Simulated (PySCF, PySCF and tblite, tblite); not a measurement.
# C₇H₁₃FO: a path driven as rotation about a bond, and NMR exchange, part 2 of 2

PySCF and tblite. Atoms count from 0.

## (8) Shieldings, end: PBE0/pcSseg-1

The job: settings as JSON, then the geometry in Å.

```
{"job": {"kind": "nmr", "xc": "PBE0", "basis": "pcSseg-1", "pop": false}, "charge": 0, "multiplicity": 1}
C      2.573385     1.157180    -0.182503
O      2.209510    -0.203193    -0.204663
C      0.842138    -0.519777    -0.044806
C      0.002727    -0.200609    -1.291317
C     -1.418894    -0.729376    -1.132997
C     -2.079876    -0.112695     0.096216
C     -1.252680    -0.402199     1.343929
C      0.168796     0.123257     1.175037
F      0.892855    -0.162549     2.318272
H      1.991201     1.756223    -0.890252
H      3.620768     1.180450    -0.478644
H      2.481988     1.586037     0.820825
H      0.858996    -1.605824     0.109033
H     -0.029682     0.880508    -1.444316
H      0.487326    -0.651020    -2.158765
H     -1.999953    -0.493147    -2.026209
H     -1.393252    -1.815795    -1.026611
H     -3.085623    -0.515940     0.223010
H     -2.167157     0.967782    -0.040695
H     -1.205713    -1.478543     1.521983
H     -1.701682     0.065056     2.222353
H      0.167128     1.217558     1.087091
```

The log of the run:

```text
coarse grid: 17840 points
cycle   1  E = -448.8998559083  dE =  1.096e+00  |g| = 7.188e-01  |ddm| = 4.006e+00
cycle   2  E = -448.8235219289  dE =  7.633e-02  |g| = 1.006e+00  |ddm| = 1.506e+00
cycle   3  E = -448.9964719620  dE = -1.730e-01  |g| = 9.899e-02  |ddm| = 9.465e-01
cycle   4  E = -448.9980399877  dE = -1.568e-03  |g| = 4.536e-02  |ddm| = 1.001e-01
cycle   5  E = -448.9985070691  dE = -4.671e-04  |g| = 5.985e-03  |ddm| = 4.330e-02
cycle   6  E = -448.9985141995  dE = -7.130e-06  |g| = 1.823e-03  |ddm| = 6.588e-03
final grid: 171104 points
cycle   7  E = -449.0734885197  dE = -8.176e-05  |g| = 1.319e-02  |ddm| = 4.737e-02
cycle   8  E = -449.0734498349  dE =  3.868e-05  |g| = 1.963e-02  |ddm| = 2.415e-02
cycle   9  E = -449.0735242358  dE = -7.440e-05  |g| = 1.522e-03  |ddm| = 1.509e-02
cycle  10  E = -449.0735246866  dE = -4.509e-07  |g| = 3.682e-04  |ddm| = 1.682e-03
cycle  11  E = -449.0735247135  dE = -2.683e-08  |g| = 7.370e-05  |ddm| = 3.570e-04
cycle  12  E = -449.0735247146  dE = -1.097e-09  |g| = 2.360e-05  |ddm| = 8.338e-05
cycle  13  E = -449.0735247147  dE = -1.239e-10  |g| = 3.860e-06  |ddm| = 2.085e-05
converged SCF energy = -449.0735247147

GIAO shielding tensors (ppm)
atom      isotropic    diamagn.    paramagn.     s11        s22        s33       span
  0 C      135.825     245.314    -109.489    109.022    115.972    182.482     73.459
  1 O      308.239     393.781     -85.542    273.503    293.871    357.344     83.840
  2 C      103.447     245.884    -142.437     80.440     93.173    136.729     56.289
  3 C      156.437     250.047     -93.609    135.334    160.000    173.978     38.644
  4 C      158.526     248.043     -89.518    154.297    155.850    165.430     11.132
  5 C      158.972     248.555     -89.583    153.305    154.450    169.161     15.856
  6 C      150.514     248.310     -97.796    136.172    151.937    163.434     27.262
  7 C       93.854     246.193    -152.339     57.139     73.627    150.797     93.658
  8 F      382.271     473.046     -90.775    365.720    386.240    394.853     29.133
  9 H       28.479      30.394      -1.915     23.957     27.205     34.276     10.319
 10 H       28.094      27.762       0.332     23.850     25.522     34.910     11.059
 11 H       28.147      29.453      -1.306     23.607     26.716     34.117     10.510
 12 H       28.001      31.938      -3.937     23.935     29.254     30.815      6.880
 13 H       30.132      32.528      -2.396     25.851     30.352     34.194      8.343
 14 H       30.083      31.154      -1.071     24.769     28.842     36.639     11.870
 15 H       30.001      29.459       0.541     24.840     27.771     37.391     12.552
 16 H       30.529      30.845      -0.315     26.781     28.448     36.358      9.577
 17 H       30.022      28.802       1.220     24.855     27.718     37.492     12.637
 18 H       30.640      30.806      -0.166     27.124     28.459     36.338      9.214
 19 H       30.241      30.904      -0.663     27.201     28.497     35.024      7.824
 20 H       29.486      29.631      -0.145     24.816     27.809     35.832     11.017
 21 H       27.014      32.222      -5.208     25.588     27.111     28.344      2.755
```

Run time: 38 s. Hardware: 1 thread of Arm Neoverse V2, shared host; peak memory 1 GiB.

This run: HOMO -7.22 eV, LUMO 1.27 eV; dipole 2.78 D.

## (9) Kinetics and line shapes

The job: settings as JSON, then the geometry in Å.

```
{"job": {"smiles": "CO[C@@H]1CCCC[C@H]1F", "charge": 0, "mult": 1, "motion": "rotation", "what": "single bond", "atoms": [2, 1], "drives": [{"terms": [["t", [3, 2, 1, 0], 0.3333333333333333], ["t", [7, 2, 1, 0], 0.3333333333333333], ["t", [12, 2, 1, 0], 0.3333333333333333]], "by": -120, "n": 8}], "study": "path", "level": {"kind": "nmr", "xc": "PBE0", "basis": "pcSseg-1"}, "fields": [90, 600, 800], "first": 2, "seed": 439, "kind": "path"}, "charge": 0, "multiplicity": 1}
C      2.964364     0.789150     0.131582
O      1.798013     0.811948    -0.658200
C      0.737765    -0.006654    -0.209297
C     -0.182340    -0.212365    -1.415963
C     -1.420614    -1.026980    -1.064942
C     -2.202555    -0.339389     0.048611
C     -1.315342    -0.171658     1.274999
C     -0.060320     0.627051     0.941306
F      0.721026     0.678176     2.087537
H      2.814156     1.261644     1.105866
H      3.714222     1.345939    -0.427729
H      3.313952    -0.238645     0.286462
H      1.134480    -0.974415     0.140051
H     -0.472397     0.773727    -1.782695
H      0.392493    -0.701224    -2.203114
H     -2.047022    -1.136987    -1.951549
H     -1.122677    -2.025613    -0.737893
H     -3.082139    -0.928676     0.312424
H     -2.542476     0.639794    -0.294973
H     -1.005920    -1.151476     1.646599
H     -1.852411     0.336715     2.077878
H     -0.294668     1.669323     0.692190
```

The log of the run:

```text
stationary points (kcal/mol above the start)
  n  kind          group   xTB      DFT    lowest mode
  0  minimum      C1       0.00     0.00      58.2
  1  saddle       C1       3.97     5.10    -124.2
  2  minimum      C1       1.76     3.00      80.0

GFN2-xTB energies: T/K, barrier G, reaction G (kcal/mol), k forward, k back (1/s)
 150.00     4.14     1.92   2.93e+06   1.81e+09
 200.00     4.25     1.92   9.37e+07   1.18e+10
 250.00     4.38     1.93   7.66e+08   3.73e+10
 298.15     4.52     1.94   3.02e+09   7.94e+10
 350.00     4.67     1.94    8.8e+09   1.43e+11
 400.00     4.83     1.95   1.91e+10   2.21e+11
 500.00     5.16     1.95   5.78e+10   4.11e+11

PBE0/pcSseg-1 + D3(BJ) energies: T/K, barrier G, reaction G (kcal/mol), k forward, k back (1/s)
 150.00     5.26     3.15   6.67e+04   2.63e+09
 200.00     5.38     3.16   5.48e+06   1.57e+10
 250.00     5.51     3.17   7.91e+07   4.67e+10
 298.15     5.65     3.18   4.51e+08   9.58e+10
 350.00     5.80     3.18   1.74e+09   1.68e+11
 400.00     5.96     3.18   4.63e+09   2.54e+11
 500.00     6.29     3.19   1.86e+10    4.6e+11
```

Barriers by level (kcal/mol; entropies in cal/(mol K)). Zero-point and thermal terms come from xTB in every row. ΔG‡ leaves symmetry out; the rate counts one path; effective ΔG‡, where given, is the barrier that would give that rate by Eyring's equation alone:

```
                 level   ΔE‡  with zero-point   ΔH‡   ΔS‡  ΔG‡ (298 K)  ΔE of reaction  k at 298 K (1/s)  effective ΔG‡
              GFN2-xTB  3.97             3.92  3.37  -3.9         4.52            1.76             3e+09           4.52
PBE0/pcSseg-1 + D3(BJ)  5.10             5.05  4.50  -3.9         5.65            3.00           4.5e+08           5.65
```

Sites that the driver pairs across this motion, and where their lines would merge (no couplings; faster rotations or exchange between molecules can average them sooner):

```
nucleus        sites: shielding (ppm)  proton frequency (MHz)  spread (Hz)  coalescence (K)  lines at 298 K
    ¹⁹F    F8: 372.6; F8 (end): 382.3                     800         7297        not given               –
    ¹⁷O    O1: 285.7; O1 (end): 308.2                     800         2449        not given               –
    ¹³C    C0: 124.5; C0 (end): 135.8                     800         2287        not given               –
    ¹³C      C7: 83.9; C7 (end): 93.9                     800         2009        not given               –
    ¹³C    C3: 151.5; C3 (end): 156.4                     800          994        not given               –
    ¹³C    C2: 100.1; C2 (end): 103.4                     800          673        not given               –
     ¹H  H12: 28.67; H12 (end): 28.00                     800          534        not given               –
     ¹H  H13: 30.51; H13 (end): 30.13                     800          305        not given               –
```

A dash: the driver gave no coalescence for this row (it judged the minor form too scarce).

Rows that set an atom against itself at the end compare its shielding in the two forms.

Lines of quadrupolar nuclei are broad, so their coalescence could hardly be seen.

## (10) What came out

This closing draws on all 2 parts.

```
                        quantity                             value
barrier (PBE0/pcSseg-1 + D3(BJ))  ΔE‡ 5.1, ΔG‡(298 K) 5.7 kcal/mol
              barrier (GFN2-xTB)                  ΔE‡ 4.0 kcal/mol
                   rate at 298 K                       4.5e+08 s⁻¹
                 end of the path       3.0 kcal/mol from the start
```

What this shows: The barrier is 5.1 kcal/mol at the DFT level (xTB: 4.0); with thermal terms and the count of paths the DFT value gives a rate of 4.5e+08 s⁻¹ at 298 K. An error of 1.4 kcal/mol changes that rate tenfold.
